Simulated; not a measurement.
# CH₆AsNZn: an energy map over angle H6–N1–H5 and angle H8–C2–H7

How does the energy of CH6AsNZn, SMILES N[CH2][Zn][AsH2] change over two coordinates at once? A grid of runs gives the map.

The runs use an electronic-structure code; RKS B3LYP-D4/def2-SVP.

**1. Starting geometry**

10 atoms, charge 0, spin multiplicity 1.

Atoms are counted from 1 here; the program's logs count them from 0.

Bond lengths: N1–C2 1.468 Å, N1–H5 1.028 Å, N1–H6 1.030 Å, C2–Zn3 1.978 Å, C2–H7 1.114 Å, C2–H8 1.121 Å, Zn3–As4 2.402 Å, As4–H9 1.545 Å, As4–H10 1.545 Å. Angles: C2–N1–H5 110.1°, C2–N1–H6 110.6°, H5–N1–H6 104.9°, N1–C2–Zn3 109.5°, N1–C2–H7 108.7°, N1–C2–H8 116.2°, Zn3–C2–H7 104.2°, Zn3–C2–H8 112.1°, H7–C2–H8 105.4°, C2–Zn3–As4 177.4°, Zn3–As4–H9 88.6°, Zn3–As4–H10 88.2°, H9–As4–H10 90.6°.

Geometry (Å):

```xyz
10
charge 0, multiplicity 1
N    -1.8262   -0.8952    0.0206
C    -0.3871   -1.1706   -0.0734
Zn    0.6047    0.5366   -0.1965
As    1.7242    2.6586   -0.3023
H    -2.1881   -0.5902   -0.8917
H    -2.3465   -1.7577    0.2378
H    -0.0453   -1.6162    0.8883
H    -0.0736   -1.8981   -0.8665
H     3.0572    1.9251   -0.0324
H     1.4807    2.8076    1.2161
```

This geometry comes from a loose relaxation at PBE in a small basis, which is not shown.

**3. Plan of the scan**

- angle H6–N1–H5: 13 values from 70.3 to 140.3 °
- angle H8–C2–H7: 13 values from 70.6 to 140.6 °

Nothing else is relaxed (all other coordinates rigid). Energies count from the relaxed molecule at the same level.

(The set-up runs are not shown.)

**4. Grid point angle H6–N1–H5 = 105.3°, angle H8–C2–H7 = 105.6°**

input.yaml

```yaml
crystal:
  periodic: [false, false, false]
  atoms:
    - { symbol: "N", position_ang: [-1.864522, -0.944917, -0.061978] }
    - { symbol: C, position_ang: [-0.41436, -1.159798, -0.004993] }
    - { symbol: Zn, position_ang: [0.5509, 0.573608, -0.100071] }
    - { symbol: As, position_ang: [1.656864, 2.715793, -0.206619] }
    - { symbol: H, position_ang: [-2.146954, -0.646309, -0.995512] }
    - { symbol: H, position_ang: [-2.368956, -1.818577, 0.106047] }
    - { symbol: H, position_ang: [-0.156212, -1.564657, 0.99094] }
    - { symbol: H, position_ang: [-0.012029, -1.892445, -0.739253] }
    - { symbol: H, position_ang: [3.011114, 2.001122, -0.314816] }
    - { symbol: H, position_ang: [1.743771, 2.736269, 1.325434] }
basis:
  gaussian: { orbitals: def2-SVP }
hamiltonian:
  xc: { name: B3LYP }
  dispersion: d4
output:
  forces: true
```

Started as:

```
$ dft run input.yaml --threads 1 --pin off --max-ram 2560MiB --backend cpu --events-out ev --progress --plain --runs-dir out
```

Further runs follow: all other points of the grid.

Before running it: what results should come out? Wanted: lowest point; highest computed point; dipole moment.

As calculated:

```
               quantity                                                                                                                                         value
           lowest point                                                                                     angle H6–N1–H5 = 105.3°, angle H8–C2–H7 = 105.6°, 0.00 eV
 highest computed point                                                                      angle H6–N1–H5 = 70.3°, angle H8–C2–H7 = 70.6°, 2.08 eV above the lowest
      dipole moment (D)  1.84 at angle H6–N1–H5 = 70.3°, angle H8–C2–H7 = 70.6° to 2.48 at angle H6–N1–H5 = 140.3°, angle H8–C2–H7 = 140.6°; 2.09 at the lowest point
time for the whole task                                                                                                              9.8 min on 1 thread, shared host
```

The lowest computed point is at angle H6–N1–H5 = 105.3°, angle H8–C2–H7 = 105.6°, 0.00 eV from the relaxed molecule at the same level. It is the only kind of minimum in the scanned range. The highest computed point, angle H6–N1–H5 = 70.3°, angle H8–C2–H7 = 70.6°, lies 2.08 eV above the lowest. Round the minimum the two coordinates are nearly uncoupled.

Hardware for the timed run behind this: one thread of AMD EPYC 9R45 (Zen 5). The machine was shared with other jobs. The program was a development build.
